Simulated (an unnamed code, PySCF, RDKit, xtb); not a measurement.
**Isomers of ZrH4Se2O2, a sample narrowed down**

A sample of isomers of ZrH4Se2O2 is drawn. Aim: find which of them has the lowest free energy at 298.15 K, then its properties. The sample is small against all isomers, and the most stable one of this formula need not be in it. One structure proposed beforehand is put among the starts (marked given), to see whether the search confirms or beats it.

The funnel: GFN2-xTB relaxations, single points with a density functional, relaxations at PBE0-D4/def2-SVP, harmonic vibrations (at GFN2-xTB), and a last energy at a higher level. All values are calculated.

3 further runs of the same task are left out: 3 set aside as unsound or not needed.

### 1 Drawing up candidates

Isomers were drawn by moving bonds and hydrogen atoms under normal valences; this is a sample, not all of them. O–O, O–halogen and N–halogen bonds and N–N–N chains are not drawn. That gives 1 candidate.

```csv
label,SMILES,spin
c778,[OH][Zr]([OH])([SeH])[SeH],singlet
```

Candidates are built by distance geometry, with a force field where one applies, in up to four conformers (letters a to d). 6 more come from a given structure, shaken or with two atoms exchanged.

### 2 Cheap relaxation of all starts

All 10 starts are relaxed the same way. One of them, c830 (given structure with two atoms exchanged), in full:

The input, start.xyz:

```xyz
9
c830
O     -0.876090     1.058960    -1.589080
O     -1.053790    -1.862360     0.092830
Se     2.022580    -0.451750    -0.264490
Se    -0.068220     1.336860     1.718270
Zr     0.316960     0.183180    -0.503990
H     -1.536800     1.418290    -2.183930
H      2.928970    -0.722660    -0.106110
H     -0.226580    -2.316590     1.181490
H     -1.507030     1.356070     1.655010
```

Command:

```bash
$ xtb start.xyz --gfn 2 --opt
```

The log of the run, shortened:

```text
* xtb version 6.7.1
[...]
          :  # basis functions                  42          :
[...]
          :  # electrons                        32          :
[...]
          :  Hamiltonian                  GFN2-xTB          :
[...]
          :  net charge                          0          :
          :  unpaired electrons                  0          :
[...]
   *** convergence criteria satisfied after 14 iterations ***
[...]
   *** GEOMETRY OPTIMIZATION CONVERGED AFTER 67 ITERATIONS ***
[...]
   *** convergence criteria satisfied after 3 iterations ***
[...]
         ::                     SUMMARY                     ::
         :::::::::::::::::::::::::::::::::::::::::::::::::::::
         :: total energy             -18.278736863927 Eh    ::
         :: gradient norm              0.000585820921 Eh/a0 ::
         :: HOMO-LUMO gap              2.528508671184 eV    ::
         ::.................................................::
         :: SCC energy               -18.376357425322 Eh    ::
         :: -> isotropic ES            0.107429502386 Eh    ::
         :: -> anisotropic ES         -0.021914109860 Eh    ::
         :: -> anisotropic XC         -0.015019581521 Eh    ::
         :: -> dispersion             -0.006192765636 Eh    ::
         :: repulsion energy           0.097620561395 Eh    ::
         :: add. restraining           0.000000000000 Eh    ::
         :: total charge              -0.000000000000 e     ::
         :::::::::::::::::::::::::::::::::::::::::::::::::::::
[...]
        16        2.0000           -0.3872519             -10.5377 (HOMO)
        17                         -0.2943310              -8.0092 (LUMO)
[...]
     #   Z          covCN         q      C6AA      α(0)
     1   8          1.508    -0.677    27.210     7.035
     2   8          1.507    -0.685    27.427     7.063
     3  34          1.733    -0.403   249.525    27.528
     4  34          1.733    -0.407   249.666    27.536
     5  40          3.034     1.145   100.272    24.095
     6   1          0.813     0.303     0.710     1.323
     7   1          0.925     0.211     1.044     1.598
     8   1          0.813     0.303     0.710     1.323
     9   1          0.925     0.210     1.050     1.602
[...]
     #   Z sym  total        # sym  WBO       # sym  WBO       # sym  WBO
 ---------------------------------------------------------------------------
     1   8      1.932 --     5      0.974     6      0.851
     2   8      1.917 --     5      0.956     8      0.851
     3  34      2.117 --     5      1.081     7      0.911
     4  34      2.107 --     5      1.073     9      0.914
     5  40      4.254 --     3      1.081     4      1.073     1      0.974
                             2      0.956
     6   1      0.908 --     1      0.851
     7   1      0.955 --     3      0.911
     8   1      0.908 --     2      0.851
     9   1      0.956 --     4      0.914
 ---------------------------------------------------------------------------
[...]
molecular dipole:
                 x           y           z       tot (Debye)
 q only:       -0.380      -0.984       0.427
   full:       -2.222      -2.086      -1.005       8.158
molecular quadrupole (traceless):
[...]
          | TOTAL ENERGY              -18.278736863927 Eh   |
          | GRADIENT NORM               0.000585820921 Eh/α |
          | HOMO-LUMO GAP               2.528508671184 eV   |
           -------------------------------------------------
[...]
```

### 3 Distinct minima at GFN2-xTB

10 of the 10 relaxations converged; the search merged 6 into others by its test of bonds and energy. 4 distinct structures remain:

```csv
label,start,SMILES after,spin,energy (kcal/mol)
c904,altered,[OH][Zr]([OH])([SeH])[SeH],singlet,0.0
c830,altered,[OH][Zr]([OH])([SeH])[SeH],singlet,0.7
c562,altered,[OH][ZrH]([OH])([Se])[SeH] ‡,triplet,20.8
c515,altered,[OH][Zr]([OH])([SeH])[SeH],triplet,68.3
```

‡ marks the bonded skeleton alone, with all bonds drawn single: no Lewis structure was assigned that passes a check against the bond lengths.

GFN2-xTB has no spin polarisation, so it can't rank spin states and is rough for open shells.

### 4 Screening with a density functional

A choice of the minima (the low ones first, few conformers of a pattern, up to a cap) and the lowest that fell apart get a single point at r2SCAN-D4/def2-SVP on the tight-binding geometry, and one at HF/STO-3G for comparison. The first, c904:

The input, input.yaml:

```yaml
crystal:
  periodic: [false, false, false]
  atoms:
    - {symbol: O, position_ang: [-0.958366, 1.101801, -1.519803]}
    - {symbol: O, position_ang: [1.980323, -0.366782, -0.241306]}
    - {symbol: Se, position_ang: [-1.082030, -1.703396, 0.390518]}
    - {symbol: Se, position_ang: [0.005238, 1.603539, 1.699035]}
    - {symbol: Zr, position_ang: [0.270626, 0.271416, -0.438758]}
    - {symbol: H, position_ang: [-1.612498, 1.499772, -2.097604]}
    - {symbol: H, position_ang: [2.887325, -0.659603, -0.132485]}
    - {symbol: H, position_ang: [-0.228457, -2.037461, 1.503026]}
    - {symbol: H, position_ang: [-1.431834, 1.707523, 1.655536]}
basis:
  gaussian: {orbitals: def2-SVP}
scf: {lower_state_search: "off"}
output: {orbitals: {seedname: orbitals}}
hamiltonian: {xc: {name: r2SCAN}, dispersion: d4}
```

Command:

```bash
$ dft run input.yaml --threads 2 --pin off --max-ram 6090MiB --events-out events.jsonl --progress --plain --runs-dir runs
```

The log of the run, shortened:

```text
Warning: RAYON_NUM_THREADS=2 ignored (pool sized by the plan → 2); use --threads N
Functional definition: r2SCAN
  name "r2SCAN"
[...]
1488 factors; their error is unknown
[...]
mean field -136123.76123966 eV, -5002.4559575582 hartree, gradient 9.9e-6 eV, S^2 0.000000; 0 other end points of the search recorded, 0 dependent functions left out
reference -136123.76126802 eV, -5002.4559586003 hartree; 50, 50 occupied and 93, 93 virtual orbitals, 1488 factors
Total energy: -136123.82853158 eV, -5002.4584304907 hartree
Checks for a lower state left out: stability, starts, cluster_reference, orbital_swaps, neighbouring_geometries, increment
```

Wall time 7.5 s (2 threads of Arm Neoverse N1, shared host); peak memory 0.2 GiB.

Relative energies in kcal/mol, each column from its lowest structure that stays in one piece:

```csv
label,SMILES,spin,GFN2-xTB,HF/STO-3G,r2SCAN-D4/def2-SVP
c830,[OH][Zr]([OH])([SeH])[SeH],singlet,0.7,0.0,0.0
c904,[OH][Zr]([OH])([SeH])[SeH],singlet,0.0,1.1,1.0
c515,[OH][Zr]([OH])([SeH])[SeH],triplet,68.3,82.7,59.6
c562,[OH][ZrH]([OH])([Se])[SeH] ‡,triplet,20.8,87.3,80.1
```

‡ marks the bonded skeleton alone, with all bonds drawn single: no Lewis structure was assigned that passes a check against the bond lengths.

### 5 Third filter: density-functional geometries

3 candidates are relaxed at PBE0-D4/def2-SVP (chosen among the lowest in one piece, with other spins of them). The first, c904:

The input, input.yaml:

```yaml
crystal:
  periodic: [false, false, false]
  atoms:
    - symbol: O
      position_ang: [-0.958366, 1.101801, -1.519803]
    - symbol: O
      position_ang: [1.980323, -0.366782, -0.241306]
    - symbol: Se
      position_ang: [-1.082030, -1.703396, 0.390518]
    - symbol: Se
      position_ang: [0.005238, 1.603539, 1.699035]
    - symbol: Zr
      position_ang: [0.270626, 0.271416, -0.438758]
    - symbol: H
      position_ang: [-1.612498, 1.499772, -2.097604]
    - symbol: H
      position_ang: [2.887325, -0.659603, -0.132485]
    - symbol: H
      position_ang: [-0.228457, -2.037461, 1.503026]
    - symbol: H
      position_ang: [-1.431834, 1.707523, 1.655536]
basis:
  gaussian:
    orbitals: def2-SVP
hamiltonian:
  xc: {name: PBE0}
  dispersion: d4
scf:
  lower_state_search: off
relax:
  f_tol: 0.006
```

Command:

```bash
$ dft run input.yaml --threads 2 --pin off --max-ram 6090MiB --events-out events.jsonl --progress --plain --runs-dir runs
```

The log of the run, shortened:

```text
Warning: RAYON_NUM_THREADS=2 ignored (pool sized by the plan → 2); use --threads N
[...]
Functional definition: PBE0
  name "PBE0"
[...]
1515 factors; integrals over basis functions are off by at most 2.5e-4 eV
[...]
mean field -136105.09755875 eV, -5001.7700799356 hartree, gradient 3.0e-6 eV, S^2 0.000000; 0 other end points of the search recorded, 0 dependent functions left out
[...]
reference -136105.09761753 eV, -5001.7700820956 hartree; 50, 50 occupied and 93, 93 virtual orbitals, 1515 factors
relax step   1: F+E_penalty+E_count = -136105.34992703 eV  Δ(F+E_penalty+E_count) = +0.000e0 eV  max|allowed force component| = 3.297e0 eV/Å  Δτ_max = 0.0000 Å  (17 SCF iters, accepted)
[...]
relax step   3: F+E_penalty+E_count = -136106.05959286 eV  Δ(F+E_penalty+E_count) = -1.302e-1 eV  max|allowed force component| = 4.705e-1 eV/Å  Δτ_max = 0.1905 Å  (25 SCF iters, accepted)
[...]
Atom 0 at    -0.839305     0.960104    -1.560762 Å, force     0.000227    -0.000523     0.001487 eV/Å
Atom 1 at     1.918859    -0.199474    -0.313567 Å, force    -0.001437     0.000106     0.000588 eV/Å
Atom 2 at    -1.282735    -1.953747     0.432238 Å, force     0.000181     0.000530    -0.000172 eV/Å
Atom 3 at     0.042158     1.788676     1.963460 Å, force     0.000138    -0.000421    -0.000368 eV/Å
Atom 4 at     0.075732     0.195161    -0.083092 Å, force    -0.000137    -0.000059     0.000206 eV/Å
Atom 5 at    -1.160089     1.402711    -2.346738 Å, force    -0.000399     0.000331    -0.001130 eV/Å
Atom 6 at     2.812489    -0.413257    -0.582432 Å, force     0.001193    -0.000043    -0.000233 eV/Å
Atom 7 at    -0.319320    -2.304103     1.492561 Å, force     0.000163    -0.000221    -0.000199 eV/Å
Atom 8 at    -1.417461     1.940737     1.816491 Å, force     0.000072     0.000299    -0.000178 eV/Å
Dipole moment:     0.346263     0.138227    -0.637459 e Å
Checks for a lower state left out: stability, starts, cluster_reference, orbital_swaps, neighbouring_geometries, increment
```

Wall time 89 s (2 threads of Arm Neoverse N1, shared host); peak memory 0.42 GiB.

Energy change by step (eV): 0.0000, -0.5795, -0.7097, -0.7653, -0.7798, -0.7830, -0.7859, -0.7865, -0.7866, -0.7866.

After the run. Bond lengths: O1–Zr5 1.899 Å, O2–Zr5 1.899 Å, Se3–Zr5 2.594 Å, Se4–Zr5 2.594 Å, O1–H6 0.957 Å, O2–H7 0.957 Å, Se3–H8 1.475 Å, Se4–H9 1.475 Å. Angles: O1–Zr5–O2 117.2°, O1–Zr5–Se3 103.6°, O1–Zr5–Se4 111.1°, O2–Zr5–Se3 111.1°, O2–Zr5–Se4 103.6°, Se3–Zr5–Se4 110.2°, Zr5–O1–H6 170.6°, Zr5–O2–H7 170.6°, Zr5–Se3–H8 89.9°, Zr5–Se4–H9 89.9°.

### 6 After refinement

```csv
label,spin,r2SCAN-D4/def2-SVP (kcal/mol),"PBE0-D4/def2-SVP, relaxed (kcal/mol)",time
c904,singlet,1.0,0.0,89 s
c830,singlet,0.0,0.5,82 s
c515,triplet,59.6,56.8,10 min
```

c904: Bond lengths: O1–Zr5 1.899 Å, O2–Zr5 1.899 Å, Se3–Zr5 2.594 Å, Se4–Zr5 2.594 Å, O1–H6 0.957 Å, O2–H7 0.957 Å, Se3–H8 1.475 Å, Se4–H9 1.475 Å. Angles: O1–Zr5–O2 117.2°, O1–Zr5–Se3 103.6°, O1–Zr5–Se4 111.1°, O2–Zr5–Se3 111.1°, O2–Zr5–Se4 103.6°, Se3–Zr5–Se4 110.2°, Zr5–O1–H6 170.6°, Zr5–O2–H7 170.6°, Zr5–Se3–H8 89.9°, Zr5–Se4–H9 89.9°.

c830: Bond lengths: O1–Zr5 1.896 Å, O2–Zr5 1.902 Å, Se3–Zr5 2.595 Å, Se4–Zr5 2.598 Å, O1–H6 0.958 Å, Se3–H7 1.475 Å, O2–H8 0.957 Å, Se4–H9 1.474 Å. Angles: O1–Zr5–O2 118.5°, O1–Zr5–Se3 104.2°, O1–Zr5–Se4 107.0°, O2–Zr5–Se3 108.5°, O2–Zr5–Se4 107.0°, Se3–Zr5–Se4 111.6°, Zr5–O1–H6 169.8°, Zr5–O2–H8 168.5°, Zr5–Se3–H7 90.0°, Zr5–Se4–H9 89.2°.

c515: Bond lengths: O1–Zr5 1.917 Å, O2–Zr5 1.917 Å, Se3–Zr5 2.782 Å, Se4–Zr5 2.782 Å, O1–H6 0.956 Å, Se3–H7 1.474 Å, O2–H8 0.956 Å, Se4–H9 1.474 Å. Angles: O1–Zr5–O2 121.1°, O1–Zr5–Se3 124.4°, O1–Zr5–Se4 105.3°, O2–Zr5–Se3 105.2°, O2–Zr5–Se4 124.4°, Se3–Zr5–Se4 65.1°, Zr5–O1–H6 171.6°, Zr5–O2–H8 171.5°, Zr5–Se3–H7 93.6°, Zr5–Se4–H9 93.6°.

### 7 Vibrations and thermal terms

The lowest few go on as finalists. In this search the thermal terms come from GFN2-xTB at its own nearest minimum. The first, c904:

The input, start.xyz:

```xyz
9
c904
O     -0.839305     0.960104    -1.560762
O      1.918859    -0.199474    -0.313567
Se    -1.282735    -1.953747     0.432238
Se     0.042158     1.788676     1.963460
Zr     0.075732     0.195161    -0.083092
H     -1.160089     1.402711    -2.346738
H      2.812489    -0.413257    -0.582432
H     -0.319320    -2.304103     1.492561
H     -1.417461     1.940737     1.816491
```

Command:

```bash
$ xtb start.xyz --gfn 2 --ohess tight
```

The log of the run, shortened:

```text
* xtb version 6.7.1
[...]
          :  # basis functions                  42          :
[...]
          :  # electrons                        32          :
[...]
          :  Hamiltonian                  GFN2-xTB          :
[...]
          :  net charge                          0          :
          :  unpaired electrons                  0          :
[...]
   *** convergence criteria satisfied after 12 iterations ***
[...]
   *** GEOMETRY OPTIMIZATION CONVERGED AFTER 36 ITERATIONS ***
[...]
   *** convergence criteria satisfied after 3 iterations ***
[...]
         ::                     SUMMARY                     ::
         :::::::::::::::::::::::::::::::::::::::::::::::::::::
         :: total energy             -18.279822058073 Eh    ::
         :: gradient norm              0.000184181267 Eh/a0 ::
         :: HOMO-LUMO gap              2.559794535803 eV    ::
         ::.................................................::
         :: SCC energy               -18.377646318755 Eh    ::
         :: -> isotropic ES            0.107041401885 Eh    ::
         :: -> anisotropic ES         -0.023184138216 Eh    ::
         :: -> anisotropic XC         -0.016374678888 Eh    ::
         :: -> dispersion             -0.006236189549 Eh    ::
         :: repulsion energy           0.097824260682 Eh    ::
         :: add. restraining           0.000000000000 Eh    ::
         :: total charge              -0.000000000000 e     ::
         :::::::::::::::::::::::::::::::::::::::::::::::::::::
[...]
        16        2.0000           -0.3891569             -10.5895 (HOMO)
        17                         -0.2950861              -8.0297 (LUMO)
[...]
molecular dipole:
                 x           y           z       tot (Debye)
 q only:        0.154       0.061      -0.283
   full:        1.433       0.572      -2.638       7.767
molecular quadrupole (traceless):
[...]
          | TOTAL ENERGY              -18.279822058073 Eh   |
          | TOTAL ENTHALPY            -18.231548905470 Eh   |
          | TOTAL FREE ENERGY         -18.283640530889 Eh   |
          | GRADIENT NORM               0.000184186700 Eh/α |
[...]
```

### 8 Zero-point energy and free-energy terms

As xtb prints them, at 298.15 K, with its own treatment of low modes:

```csv
label,SMILES,spin,lowest mode (cm⁻¹),zero-point (kcal/mol),G − E (kcal/mol)
c904,[OH][Zr]([OH])([SeH])[SeH],singlet,55,22.3,-2.4
c830,[OH][Zr]([OH])([SeH])[SeH],singlet,28,22.1,-3.3
c515,[OH][Zr]([OH])([SeH])[SeH],triplet,40,22.0,-2.5
```

### 9 The final energy

Each finalist gets a single point at CCSD(T)/def2-SVP and MP2/def2-TZVPP.

c904, CCSD(T)/def2-SVP:

The input, input.yaml:

```yaml
basis:
  gaussian:
    orbitals: def2-SVP
crystal:
  periodic: [false, false, false]
  atoms:
    - {symbol: O, position_ang: [-0.839305, 0.960104, -1.560762]}
    - {symbol: O, position_ang: [1.918859, -0.199474, -0.313567]}
    - {symbol: Se, position_ang: [-1.282735, -1.953747, 0.432238]}
    - {symbol: Se, position_ang: [0.042158, 1.788676, 1.963460]}
    - {symbol: Zr, position_ang: [0.075732, 0.195161, -0.083092]}
    - {symbol: H, position_ang: [-1.160089, 1.402711, -2.346738]}
    - {symbol: H, position_ang: [2.812489, -0.413257, -0.582432]}
    - {symbol: H, position_ang: [-0.319320, -2.304103, 1.492561]}
    - {symbol: H, position_ang: [-1.417461, 1.940737, 1.816491]}
correlation:
  method: ccsd_t
  frozen_orbitals: {Se: 9, Zr: 0, O: 1, H: 0}
```

Command:

```bash
$ dft run input.yaml --threads 2 --pin off --max-ram 6090MiB --events-out events.jsonl --progress --plain --runs-dir runs
```

The log of the run, shortened:

```text
Warning: RAYON_NUM_THREADS=2 ignored (pool sized by the plan → 2); use --threads N
Functional definition: HF
  name "HF"
[...]
1412 factors; integrals over basis functions are off by at most 1.2e-3 eV
[...]
mean field -135996.87171834 eV, -4997.7928536586 hartree, gradient 2.1e-6 eV, S^2 0.000000; 0 other end points of the search recorded, 0 dependent functions left out
20 core orbitals not correlated: weight in the atoms' cores, before any rotation towards them, 1.000 or more for the frozen orbitals, at most 0.000 for the correlated occupied ones
reference -135996.87171834 eV, -4997.7928536586 hartree; 30, 30 occupied and 93, 93 virtual orbitals, 1412 factors
second order -30.07322558 eV of doubles, -0.00000000 eV of singles
cycle   1  -29.36566652 eV  change    7.1e-1 eV  update   1.7e-1
[...]
cycle  10  -30.35560672 eV  change   -1.5e-6 eV  update   2.4e-5
perturbative correction -0.95736742 eV, -0.0351826038 hartree
Total energy: -136028.18469249 eV, -4998.9435842337 hartree
```

Run time: 2.6 min. Hardware: 2 threads of Arm Neoverse N1, shared host; peak memory 1.2 GiB.

### 10 c904 at MP2/def2-TZVPP

Changes to input.yaml since step 9:

```diff
@@ -1,4 +1 @@
-basis:
-  gaussian:
-    orbitals: def2-SVP
 crystal:
@@ -15,4 +12,4 @@
     - {symbol: H, position_ang: [-1.417461, 1.940737, 1.816491]}
-correlation:
-  method: ccsd_t
-  frozen_orbitals: {Se: 9, Zr: 0, O: 1, H: 0}
+basis:
+  gaussian: {orbitals: def2-TZVPP}
+correlation: {method: mp2, frozen_orbitals: {Se: 9, Zr: 0, O: 1, H: 0}}
```

Command:

```bash
$ dft run input.yaml --threads 2 --pin off --max-ram 6090MiB --events-out events.jsonl --progress --plain --runs-dir runs
```

The log of the run:

```text
Warning: RAYON_NUM_THREADS=2 ignored (pool sized by the plan → 2); use --threads N
Functional definition: HF
  name "HF"
  exchange = exact_x
  correlation = 0
1744 factors; integrals over basis functions are off by at most 9.7e-4 eV
mean field evaluation 1: about -136011.8258 eV, gradient 5.9e1 eV
mean field evaluation 2: about -136012.0494 eV, gradient 5.9e1 eV
mean field evaluation 4: about -136018.5091 eV, gradient 3.9e0 eV
mean field evaluation 8: about -136018.6012 eV, gradient 4.3e-1 eV
mean field evaluation 16: about -136018.6027 eV, gradient 2.5e-6 eV
mean field -136018.60267452 eV, -4998.5914515684 hartree, gradient 2.5e-6 eV, S^2 0.000000; 0 other end points of the search recorded, 0 dependent functions left out
20 core orbitals not correlated: weight in the atoms' cores, before any rotation towards them, 1.000 or more for the frozen orbitals, at most 0.000 for the correlated occupied ones
reference -136018.60267452 eV, -4998.5914515684 hartree; 30, 30 occupied and 220, 220 virtual orbitals, 1744 factors
second order -37.77482455 eV of doubles, -0.00000000 eV of singles
Total energy: -136056.37749907 eV, -4999.9796507658 hartree
```

It took 22 s on 2 threads of Arm Neoverse N1, shared host; peak memory 0.83 GiB.

### 11 c830 at CCSD(T)/def2-SVP

The input, input.yaml:

```yaml
crystal:
  periodic: [false, false, false]
  atoms:
    - {symbol: O, position_ang: [-0.866534, 0.820496, -1.859095]}
    - {symbol: O, position_ang: [-0.662225, -1.541991, 0.383122]}
    - {symbol: Se, position_ang: [2.446577, 0.022804, -0.792719]}
    - {symbol: Se, position_ang: [-0.587589, 1.886979, 1.607081]}
    - {symbol: Zr, position_ang: [-0.090888, 0.153591, -0.262952]}
    - {symbol: H, position_ang: [-1.358255, 1.020553, -2.656161]}
    - {symbol: H, position_ang: [2.664348, -0.748459, 0.445126]}
    - {symbol: H, position_ang: [-1.023742, -2.415580, 0.533013]}
    - {symbol: H, position_ang: [-0.521692, 0.801605, 2.602586]}
basis:
  gaussian: {orbitals: def2-SVP}
correlation: {method: ccsd_t, frozen_orbitals: {Se: 9, Zr: 0, O: 1, H: 0}}
```

Command:

```bash
$ dft run input.yaml --threads 2 --pin off --max-ram 6090MiB --events-out events.jsonl --progress --plain --runs-dir runs
```

The log of the run, shortened:

```text
Warning: RAYON_NUM_THREADS=2 ignored (pool sized by the plan → 2); use --threads N
Functional definition: HF
  name "HF"
[...]
1412 factors; integrals over basis functions are off by at most 8.8e-4 eV
[...]
mean field -135996.84356451 eV, -4997.7918190242 hartree, gradient 2.2e-6 eV, S^2 0.000000; 0 other end points of the search recorded, 0 dependent functions left out
20 core orbitals not correlated: weight in the atoms' cores, before any rotation towards them, 1.000 or more for the frozen orbitals, at most 0.000 for the correlated occupied ones
reference -135996.84356451 eV, -4997.7918190242 hartree; 30, 30 occupied and 93, 93 virtual orbitals, 1412 factors
second order -30.07425898 eV of doubles, -0.00000000 eV of singles
cycle   1  -29.36856207 eV  change    7.1e-1 eV  update   1.7e-1
[...]
cycle  10  -30.35858861 eV  change   -1.0e-5 eV  update   2.4e-5
perturbative correction -0.95773510 eV, -0.0351961159 hartree
Total energy: -136028.15988822 eV, -4998.9426726936 hartree
```

Run time: 2.6 min. Hardware: 2 threads of Arm Neoverse N1, shared host; peak memory 1.2 GiB.

Not all finalists finished at this level, so the ranking falls back on PBE0-D4/def2-SVP.

[end of part 1 of 2]
